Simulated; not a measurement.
# GaP (oS8 Cmcm): the structure under pressure, part 3 of 3

Aim: for GaP (oS8 Cmcm), follow the structure under pressure.

DFT LDA, scalar-relativistic, plane waves, PAW.

**4. Cell and atoms relaxed at 49.6 GPa**

It takes the final geometry of step 3.

input.yaml

```yaml
crystal:
  lattice:
    - [2.3036701817, -2.4228824195, 0.0]
    - [2.3036701817, 2.4228824195, 0.0]
    - [0.0, 0.0, 4.3724492949]
  atoms:
    - { symbol: Ga, position: [0.3573394028, 0.6426605972, 0.25] }
    - { symbol: Ga, position: [0.6426605972, 0.3573394028, 0.75] }
    - { symbol: P, position: [0.8550107619, 0.1449892381, 0.25] }
    - { symbol: P, position: [0.1449892381, 0.8550107619, 0.75] }
scf:
  occupations: { method: gaussian, width: 0.1 }
output:
  forces: true
  stress: true
  eigenvalues: true
hamiltonian:
  xc: lda
basis:
  ecutwfc: 500
kpoints:
  mp_grid: { grid: [14, 14, 12] }
relax:
  f_tol: 0.005
  max_steps: 60
  cell: { stress_tol: 0.05, p_target: 49.6 }
```

Started as:

```bash
$ dft run input.yaml --threads 4 --pin off --max-ram 10240MiB --backend cpu --events-out ev --progress --plain --runs-dir out
```

The program printed:

```text
Warning: RAYON_NUM_THREADS=4 ignored (pool sized by the plan → 4); use --threads N
Engine: dft, x86_64-unknown-linux-gnu
Pseudopotentials: kind: paw
Pseudopotential: Ga, paw, valence charge 13, recommended cutoff 420 eV (normal), Ga.paw
Pseudopotential: P, paw, valence charge 5, recommended cutoff 420 eV (normal), P.paw
Functional definition: SPW92
  exchange = slater_x
  correlation = pw_c
Crystal: 4 atoms, lattice volume = 48.810 Å³
Basis set: ecut = 500 eV, 1223 PW (Γ)
Bands: 22, of which v1, the nominal top of the filled ones, is band 18 counted from 1 (17 counted from 0)
Symmetry: 8 space group operations
Space group: Cmcm (ITA 63), of the structure as read, at distance tolerance 3.7e-5 Å
k-points: 399 of 2352
Non-local potential: Ga, projectors of the file, l = 0: 2, l = 1: 2, l = 2: 3, l = 3: 1
Non-local potential: P, projectors of the file, l = 0: 2, l = 1: 2, l = 2: 2
PAW form: soft (Blöchl's): semilocal exchange-correlation on the pseudo side does not see the compensation charge
PAW frozen core: Ga, regenerated for the run's functional, and the local potential with it (the file was generated under x = pbe(κ = 0.804, μ = 0.2195149727645171), c = pbe(β = 0.06672455060314922))
PAW frozen core: P, regenerated for the run's functional, and the local potential with it (the file was generated under x = pbe(κ = 0.804, μ = 0.2195149727645171), c = pbe(β = 0.06672455060314922))
PAW one-centre angular grid: Ga, 590 points (default); XC on 64 Gauss nodes
PAW one-centre angular grid: P, 110 points (default); XC on 64 Gauss nodes
Initial density: superposition of atomic densities (neutral atoms: chi_scale 0, normalization atom), corrected by the library's trained network
Initial wavefunctions: pseudopotential atomic-orbital guess
Functional: x = slater, c = lda
SCF iter   1: F=—  HF=-8864.415204 eV  |F-HF|=—  |Δ(HF+E_count)|=         —  Δρ=8.76e-3  dr2=2.24e-2  ethr=1.77e-3  ⟨swp⟩=5.4  Hψ=39941  notcnv=0
preconditioner: auto → Kerker (q_TF=auto, 2.593 Å⁻¹)  [metal: Δε(μ)=0.002 eV  Ē_g=14.808 eV  σ=0.100 eV  W_gap=0.01  n_scr=16 (ndim 8)  ℏωp=31.9 eV  f_vac=0.000  D(μ)=1.22/eV (n_scr^D=6)]
SCF iter   2: F=—  HF=-8864.408977 eV  |F-HF|=—  |Δ(HF+E_count)|=   6.23e-3  Δρ=4.51e-3  dr2=8.64e-3  ethr=6.22e-5  ⟨swp⟩=2.0  Hψ=16775  notcnv=0
SCF iter   3: F=—  HF=-8864.406622 eV  |F-HF|=—  |Δ(HF+E_count)|=   2.36e-3  Δρ=1.71e-3  dr2=6.61e-4  ethr=2.40e-5  ⟨swp⟩=2.4  Hψ=15228  notcnv=0
SCF iter   4: F=—  HF=-8864.405887 eV  |F-HF|=—  |Δ(HF+E_count)|=   7.35e-4  Δρ=3.64e-4  dr2=4.16e-5  ethr=1.84e-6  ⟨swp⟩=2.2  Hψ=14276  notcnv=0
SCF iter   5: F=—  HF=-8864.405870 eV  |F-HF|=—  |Δ(HF+E_count)|=   1.70e-5  Δρ=7.09e-5  dr2=8.39e-7  ethr=1.16e-7  ⟨swp⟩=2.0  Hψ=15934  notcnv=0
SCF iter   6: F=—  HF=-8864.405870 eV  |F-HF|=—  |Δ(HF+E_count)|=   2.73e-7  Δρ=1.33e-5  dr2=6.25e-8  ethr=2.78e-10  ⟨swp⟩=6.5  Hψ=44128  notcnv=0
SCF iter   7: F=-8864.405870 eV  HF=-8864.405870 eV  |F-HF|=1.20e-9  |Δ(HF+E_count)|=   3.35e-8  Δρ=2.89e-6  dr2=2.85e-9  ethr=1.74e-10  ⟨swp⟩=4.0  Hψ=32181  notcnv=0
SCF 1 converged in 7 iterations: F = -8864.405870 eV  dr2 = 2.85e-9
relax step   1: F+E_penalty+E_count = -8864.40587006 eV  Δ(F+E_penalty+E_count) = +0.000e0 eV  max|allowed force component| = 3.934e-4 eV/Å  Δτ_max = 0.0000 Å  P = +42.698 GPa  Ω = 48.810 Å³  (7 SCF iters, dr2 threshold 1.00e-7 eV, accepted)
Crystal: 4 atoms, lattice volume = 47.657 Å³
Basis set: ecut = 500 eV, 1195 PW (Γ)
Initial density: handed on by an earlier stage of this run
Initial wavefunctions: those handed on with the density
iter 1 solved again at ethr=2.58e-6 eV; its pass at ethr=3.10e-3 eV (dr2=9.29e-4 eV) is discarded
SCF iter   1: F=—  HF=-8864.076370 eV  |F-HF|=—  |Δ(HF+E_count)|=         —  Δρ=1.64e-3  dr2=9.53e-4  ethr=2.58e-6  ⟨swp⟩=1.5  Hψ=49354  notcnv=0
preconditioner: auto → Kerker (q_TF=auto, 2.604 Å⁻¹)  [metal: Δε(μ)=0.004 eV  Ē_g=14.897 eV  σ=0.100 eV  W_gap=0.02  n_scr=14 (ndim 8)  ℏωp=32.3 eV  f_vac=0.000  D(μ)=1.22/eV (n_scr^D=6)]
SCF iter   2: F=—  HF=-8864.076046 eV  |F-HF|=—  |Δ(HF+E_count)|=   3.24e-4  Δρ=8.87e-4  dr2=2.78e-4  ethr=2.58e-6  ⟨swp⟩=1.6  Hψ=10904  notcnv=0
SCF iter   3: F=—  HF=-8864.075926 eV  |F-HF|=—  |Δ(HF+E_count)|=   1.20e-4  Δρ=2.07e-4  dr2=1.59e-5  ethr=7.72e-7  ⟨swp⟩=2.0  Hψ=15620  notcnv=0
SCF iter   4: F=—  HF=-8864.075912 eV  |F-HF|=—  |Δ(HF+E_count)|=   1.42e-5  Δρ=1.07e-4  dr2=1.87e-6  ethr=4.42e-8  ⟨swp⟩=2.0  Hψ=15974  notcnv=0
SCF iter   5: F=-8864.075914 eV  HF=-8864.075914 eV  |F-HF|=3.72e-8  |Δ(HF+E_count)|=   1.66e-6  Δρ=1.49e-5  dr2=6.89e-8  ethr=1.11e-9  ⟨swp⟩=5.2  Hψ=40531  notcnv=0
SCF 2 converged in 5 iterations: F = -8864.075914 eV  dr2 = 6.89e-8
relax step   2: F+E_penalty+E_count = -8864.07591367 eV  Δ(F+E_penalty+E_count) = +3.300e-1 eV  max|allowed force component| = 6.519e-2 eV/Å  Δτ_max = 0.0047 Å  P = +49.274 GPa  Ω = 47.657 Å³  energy of the carried Pulay correction = +1.362e-4 eV  (5 SCF iters, dr2 threshold 4.00e-7 eV, accepted)
Crystal: 4 atoms, lattice volume = 47.564 Å³
iter 1 solved again at ethr=1.12e-7 eV; its pass at ethr=3.10e-3 eV (dr2=4.05e-5 eV) is discarded
SCF iter   1: F=—  HF=-8864.047962 eV  |F-HF|=—  |Δ(HF+E_count)|=         —  Δρ=3.97e-4  dr2=4.35e-5  ethr=1.12e-7  ⟨swp⟩=2.7  Hψ=47820  notcnv=0
preconditioner: auto → Kerker (q_TF=auto, 2.605 Å⁻¹)  [metal: Δε(μ)=0.002 eV  Ē_g=14.926 eV  σ=0.100 eV  W_gap=0.01  n_scr=14 (ndim 8)  ℏωp=32.3 eV  f_vac=0.000  D(μ)=1.21/eV (n_scr^D=6)]
SCF iter   2: F=—  HF=-8864.047955 eV  |F-HF|=—  |Δ(HF+E_count)|=   7.57e-6  Δρ=2.31e-4  dr2=1.59e-5  ethr=1.12e-7  ⟨swp⟩=1.0  Hψ=8786  notcnv=0
SCF iter   3: F=-8864.047950 eV  HF=-8864.047951 eV  |F-HF|=3.12e-7  |Δ(HF+E_count)|=   4.09e-6  Δρ=2.48e-5  dr2=2.05e-7  ethr=1.11e-9  ⟨swp⟩=4.0  Hψ=40972  notcnv=0
SCF 3 converged in 3 iterations: F = -8864.047950 eV  dr2 = 2.05e-7
relax step   3: F+E_penalty+E_count = -8864.04795041 eV  Δ(F+E_penalty+E_count) = +2.796e-2 eV  max|allowed force component| = 6.415e-2 eV/Å  Δτ_max = 0.0045 Å  P = +49.722 GPa  Ω = 47.564 Å³  energy of the carried Pulay correction = +1.473e-4 eV  (3 SCF iters, dr2 threshold 4.00e-7 eV, accepted)
Crystal: 4 atoms, lattice volume = 47.430 Å³
Basis set: ecut = 500 eV, 1191 PW (Γ)
iter 1 solved again at ethr=8.35e-6 eV; its pass at ethr=3.10e-3 eV (dr2=3.01e-3 eV) is discarded
SCF iter   1: F=—  HF=-8864.010419 eV  |F-HF|=—  |Δ(HF+E_count)|=         —  Δρ=3.05e-3  dr2=3.18e-3  ethr=8.35e-6  ⟨swp⟩=2.5  Hψ=51169  notcnv=0
preconditioner: auto → Kerker (q_TF=auto, 2.606 Å⁻¹)  [metal: Δε(μ)=0.015 eV  Ē_g=14.935 eV  σ=0.100 eV  W_gap=0.09  n_scr=16 (ndim 8)  ℏωp=32.4 eV  f_vac=0.000  D(μ)=1.12/eV (n_scr^D=6)]
SCF iter   2: F=—  HF=-8864.009803 eV  |F-HF|=—  |Δ(HF+E_count)|=   6.16e-4  Δρ=1.79e-3  dr2=1.14e-3  ethr=8.35e-6  ⟨swp⟩=1.0  Hψ=8778  notcnv=0
SCF iter   3: F=—  HF=-8864.009471 eV  |F-HF|=—  |Δ(HF+E_count)|=   3.31e-4  Δρ=2.09e-4  dr2=1.27e-5  ethr=3.18e-6  ⟨swp⟩=2.0  Hψ=11364  notcnv=0
SCF iter   4: F=—  HF=-8864.009471 eV  |F-HF|=—  |Δ(HF+E_count)|=   3.09e-7  Δρ=1.10e-4  dr2=3.36e-6  ethr=3.53e-8  ⟨swp⟩=2.0  Hψ=15977  notcnv=0
SCF iter   5: F=-8864.009466 eV  HF=-8864.009466 eV  |F-HF|=5.96e-9  |Δ(HF+E_count)|=   4.71e-6  Δρ=2.96e-5  dr2=2.36e-7  ethr=9.40e-10  ⟨swp⟩=3.6  Hψ=44484  notcnv=0
SCF 4 converged in 5 iterations: F = -8864.009466 eV  dr2 = 2.36e-7
relax step   4: F+E_penalty+E_count = -8864.00946631 eV  Δ(F+E_penalty+E_count) = +3.848e-2 eV  max|allowed force component| = 1.499e-2 eV/Å  Δτ_max = 0.0359 Å  P = +49.692 GPa  Ω = 47.430 Å³  energy of the carried Pulay correction = +1.633e-4 eV  (5 SCF iters, dr2 threshold 3.38e-7 eV, accepted)
Crystal: 4 atoms, lattice volume = 47.442 Å³
iter 1 solved again at ethr=2.23e-8 eV; its pass at ethr=3.10e-3 eV (dr2=8.04e-6 eV) is discarded
SCF iter   1: F=—  HF=-8864.013430 eV  |F-HF|=—  |Δ(HF+E_count)|=         —  Δρ=1.86e-4  dr2=1.15e-5  ethr=2.23e-8  ⟨swp⟩=2.2  Hψ=47022  notcnv=0
preconditioner: auto → Kerker (q_TF=auto, 2.606 Å⁻¹)  [metal: Δε(μ)=0.003 eV  Ē_g=14.927 eV  σ=0.100 eV  W_gap=0.01  n_scr=16 (ndim 8)  ℏωp=32.3 eV  f_vac=0.000  D(μ)=1.12/eV (n_scr^D=6)]
SCF iter   2: F=—  HF=-8864.013427 eV  |F-HF|=—  |Δ(HF+E_count)|=   2.82e-6  Δρ=1.09e-4  dr2=4.24e-6  ethr=2.23e-8  ⟨swp⟩=1.0  Hψ=8778  notcnv=0
SCF iter   3: F=-8864.013425 eV  HF=-8864.013425 eV  |F-HF|=1.88e-7  |Δ(HF+E_count)|=   1.57e-6  Δρ=1.39e-5  dr2=6.52e-8  ethr=1.11e-9  ⟨swp⟩=3.3  Hψ=38234  notcnv=0
SCF 5 converged in 3 iterations: F = -8864.013425 eV  dr2 = 6.52e-8
relax step   5: F+E_penalty+E_count = -8864.01342498 eV  Δ(F+E_penalty+E_count) = -3.959e-3 eV  max|allowed force component| = 5.519e-3 eV/Å  Δτ_max = 0.0010 Å  P = +49.593 GPa  Ω = 47.442 Å³  energy of the carried Pulay correction = +1.614e-4 eV  (3 SCF iters, dr2 threshold 4.00e-7 eV, accepted)
Crystal: 4 atoms, lattice volume = 47.441 Å³
iter 1 solved again at ethr=4.42e-9 eV; its pass at ethr=3.10e-3 eV (dr2=1.59e-6 eV) is discarded
SCF iter   1: F=—  HF=-8864.012884 eV  |F-HF|=—  |Δ(HF+E_count)|=         —  Δρ=5.98e-5  dr2=1.87e-6  ethr=4.42e-9  ⟨swp⟩=2.3  Hψ=46866  notcnv=0
preconditioner: auto → Kerker (q_TF=auto, 2.606 Å⁻¹)  [metal: Δε(μ)=0.004 eV  Ē_g=14.927 eV  σ=0.100 eV  W_gap=0.02  n_scr=16 (ndim 8)  ℏωp=32.3 eV  f_vac=0.000  D(μ)=1.12/eV (n_scr^D=6)]
SCF iter   2: F=—  HF=-8864.012883 eV  |F-HF|=—  |Δ(HF+E_count)|=   4.66e-7  Δρ=3.75e-5  dr2=6.99e-7  ethr=4.42e-9  ⟨swp⟩=2.0  Hψ=15920  notcnv=0
SCF iter   3: F=—  HF=-8864.012883 eV  |F-HF|=—  |Δ(HF+E_count)|=   1.67e-7  Δρ=1.39e-5  dr2=6.72e-8  ethr=1.94e-9  ⟨swp⟩=2.0  Hψ=15810  notcnv=0
SCF iter   4: F=-8864.012883 eV  HF=-8864.012883 eV  |F-HF|=4.51e-10  |Δ(HF+E_count)|=   7.31e-8  Δρ=2.71e-6  dr2=2.08e-9  ethr=9.15e-11  ⟨swp⟩=4.9  Hψ=36571  notcnv=0
SCF 6 converged in 4 iterations: F = -8864.012883 eV  dr2 = 2.08e-9
relax step   6: F+E_penalty+E_count = -8864.01288313 eV  Δ(F+E_penalty+E_count) = +5.418e-4 eV  max|allowed force component| = 2.370e-3 eV/Å  Δτ_max = 0.0006 Å  P = +49.593 GPa  Ω = 47.441 Å³  energy of the carried Pulay correction = +1.616e-4 eV  (4 SCF iters, dr2 threshold 3.29e-8 eV, accepted)
Initial wavefunctions: pseudopotential atomic-orbital guess (no wavefunctions were taken with the density)
iter 1 solved again at ethr=2.74e-8 eV; its pass at ethr=3.10e-3 eV (dr2=9.85e-6 eV) is discarded
SCF iter   1: F=—  HF=-8864.012730 eV  |F-HF|=—  |Δ(HF+E_count)|=         —  Δρ=1.82e-5  dr2=2.57e-8  ethr=2.74e-8  ⟨swp⟩=3.0  Hψ=66793  notcnv=0
SCF iter   2: F=—  HF=-8864.012731 eV  |F-HF|=—  |Δ(HF+E_count)|=   6.56e-7  Δρ=1.18e-5  dr2=1.83e-8  ethr=7.15e-11  ⟨swp⟩=2.0  Hψ=14651  notcnv=0
SCF iter   3: F=—  HF=-8864.012731 eV  |F-HF|=—  |Δ(HF+E_count)|=   6.18e-9  Δρ=1.95e-6  dr2=3.23e-10  ethr=5.08e-11  ⟨swp⟩=2.4  Hψ=14964  notcnv=0
SCF iter   4: F=—  HF=-8864.012731 eV  |F-HF|=—  |Δ(HF+E_count)|=   2.13e-9  Δρ=5.99e-7  dr2=1.05e-10  ethr=1.00e-12  ⟨swp⟩=5.3  Hψ=40907  notcnv=0
SCF iter   5: F=-8864.012731 eV  HF=-8864.012731 eV  |F-HF|=0.00e0  |Δ(HF+E_count)|=  1.86e-10  Δρ=1.48e-7  dr2=5.42e-12  ethr=1.00e-12  ⟨swp⟩=4.3  Hψ=32585  notcnv=0
SCF 7 converged in 5 iterations: F = -8864.012731 eV  dr2 = 5.42e-12
relax step   7: F+E_penalty+E_count = -8864.01273077 eV  Δ(F+E_penalty+E_count) = +1.524e-4 eV  max|allowed force component| = 2.359e-3 eV/Å  Δτ_max = 0.0000 Å  P = +49.591 GPa  Ω = 47.441 Å³  stress off target by 3.01e-2 GPa  SCF on the basis re-selected at this cell (its energy is not comparable with the rows above)  (5 SCF iters)
basis re-selected at this cell: Δ(F+E_penalty+E_count) = +1.524e-4 eV, ΔP = -0.001 GPa vs the last step (what re-selecting the basis moved, of the pressure what is left beyond the Pulay correction that the steps carried, after the strain that the cell walked since its last selection, with what the two solves' SCF thresholds leave and, on support functions, any second-order correction that the steps lacked; it is no measure of the basis error at this ecutwfc). This SCF's stress stands 3.01e-2 GPa from its target on what of the cell is left free (relax.cell.stress_tol is 5.00e-2 GPa) and its largest allowed force component is 2.36e-3 eV/Å (relax.f_tol is 5.00e-3 eV/Å): within both
SCF converged after 5 iterations
Free energy (F): -8864.012731 eV
Harris-Foulkes:  -8864.012731 eV  (|F-HF|=0.00e0)
Internal energy: -8864.007128 eV  (E = F + TS)
E sigma→0 (E₀):  -8864.009929 eV
Entropy (-TS):   -0.005603 eV (-1.401 meV/atom)
Fermi energy:    15.783323 eV
--- Per-component energies (eV) ---
  E_band       = 139.748325
  E_kinetic    = 399.364473
  E_local      = -3445.627463  (includes V_loc(G=0)·N_el)
  E_nonlocal   = 924.774923
  E_hartree    = 1677.471778
  E_xc         = -273.709722
  E_vxc        = -256.485217  (∫ρ·V_xc dr)
  E_paw        = -4902.142945  (= ΣΔE_a)
  E_vpaw       = -837.221967  (= ΣTr[D̂ρ^β])
  E_aug_tail   = -0.000078  (compensation charges beyond the density's cutoff)
  E_ewald      = -3247.829757
  E_core_change = 3.691663  (= ΣΔE_core)
  E_smearing   = -0.005603  (= −TS)
  E_closure    = 0.000000  (closes the sum)
  Σ components = -8864.012731   (vs F -8864.012731, Δ=0.00e0)
--- Forces (eV/Å), atoms counted from 1 ---
  atom   1  Ga     0.00000000     0.00235917     0.00000000
  atom   2  Ga    -0.00000000    -0.00235917     0.00000000
  atom   3  P     -0.00000000    -0.00170065     0.00000000
  atom   4  P      0.00000000     0.00170065     0.00000000
  max |Σ_I F_I| component: 6.94e-18 eV/Å
--- Stress (GPa, compression-positive) ---
       49.569895       0.000000      -0.000000
        0.000000      49.612424       0.000000
       -0.000000       0.000000      49.591856
  P = ⅓ Tr σ = 49.5914 GPa (495.914 kbar)
--- Band table (eV; the first three rows and the last of 399) ---
  k-point 0: bands = ["-1.5677", "-0.4605", "-0.1935", "-0.1647", "-0.0943", "-0.0443", "-0.0229", "0.0387", "0.0740", "0.1311", "0.1657", "6.1081", "6.9210", "10.9206", "11.1187", "11.9422", "12.4537", "17.2314", "18.6184", "18.6714", "18.9923", "20.1318"]
  k-point 1: bands = ["-1.5163", "-0.4727", "-0.1739", "-0.1691", "-0.0995", "-0.0598", "-0.0202", "0.0550", "0.0635", "0.1356", "0.1776", "5.2442", "7.8432", "10.9585", "11.1948", "11.9687", "12.4676", "16.7555", "17.6734", "19.1375", "19.8879", "20.0196"]
  k-point 2: bands = ["-1.3654", "-0.4991", "-0.1778", "-0.1282", "-0.1126", "-0.0884", "-0.0108", "0.0443", "0.0860", "0.1468", "0.1998", "4.1533", "9.0711", "11.0687", "11.4567", "12.0448", "12.5048", "15.9543", "16.6693", "19.3633", "19.8724", "19.9055"]
  k-point 398: bands = ["-0.5598", "-0.5598", "-0.2622", "-0.2622", "-0.0055", "-0.0055", "0.1672", "0.1672", "0.1978", "0.1978", "5.5161", "5.5161", "7.0661", "7.0661", "8.6347", "8.6347", "8.7786", "8.7786", "19.2331", "19.2331", "22.6240", "22.6240"]
--- Relaxed structure (6 steps of the walk, 6 accepted, 1 SCFs on fresh bases) ---
  F+E_penalty+E_count = -8864.01273077 eV   max|allowed force component| = 2.359e-3 eV/Å   (the final SCF, on the basis selected at the relaxed cell)
  cell:  # Å, volume = 47.4407 Å³
    - [2.282864618727909, -2.413623739145659, 0.0]
    - [2.282864618727909, 2.413623739145659, 0.0]
    - [0.0, 0.0, 4.304980775304601]
  atoms:
    - { symbol: Ga, position: [0.36371453115720676, 0.6362854688427931, 0.24999999999999997] }
    - { symbol: Ga, position: [0.6362854688427931, 0.36371453115720676, 0.75] }
    - { symbol: P, position: [0.8644468354879515, 0.1355531645120483, 0.24999999999999997] }
    - { symbol: P, position: [0.1355531645120483, 0.8644468354879515, 0.75] }
```

Run time: 53 s. Hardware: 4 threads of Intel Xeon Platinum 8259CL at 2.50GHz (Skylake/Cascade Lake), shared host; peak memory 0.79 GiB.

Relaxation path:

```csv
step,E - E(step 1) (eV/cell),largest force component (eV/Å),pressure (GPa),volume (Å³)
1,0.0000,0.0004,42.70,48.81
2,0.3300,0.0652,49.27,47.66
3,0.3579,0.0642,49.72,47.56
4,0.3964,0.0150,49.69,47.43
5,0.3924,0.0055,49.59,47.44
6,0.3930,0.0024,49.59,47.44
7,0.3931,0.0024,49.59,47.44
```

Step 1 is the start. Step 7 repeats the geometry before it on a plane-wave basis chosen anew for that cell, so its energy need not be comparable with the rows above.

Lengths and angles in the start's conventional setting:

«Before» is this run's own start.

|  | before | after | change |
| --- | --- | --- | --- |
| a (Å) | 4.607 | 4.566 | -0.9 % |
| b (Å) | 4.846 | 4.827 | -0.4 % |
| c (Å) | 4.372 | 4.305 | -1.5 % |
| volume (Å³/atom) | 12.20 | 11.86 | -2.8 % |
| shortest distance (Å) | 2.304 | 2.283 | -0.9 % |
| space group (0.01 Å) | Cmcm | Cmcm | same |

Forces and stress were held to the start's 8 operations: a distortion of lower symmetry was not tested.

**5. The runs side by side**

What follows sums up all 3 parts.

```
step  volume (Å³/atom)  pressure (GPa)  energy above the lowest (meV/atom)  gap on the mesh (eV)  time
   2             12.95            30.7                                 0.0                  0.00  83 s
   3             12.20            42.7                               171.9                  0.00  70 s
   4             11.86            49.6                               270.2                  0.00  53 s
```

**Reading.** From 30.7 to 49.6 GPa the volume falls by 8.4 %; both ends are metals on the mesh. The space group stays Cmcm, which the runs' symmetry holds.
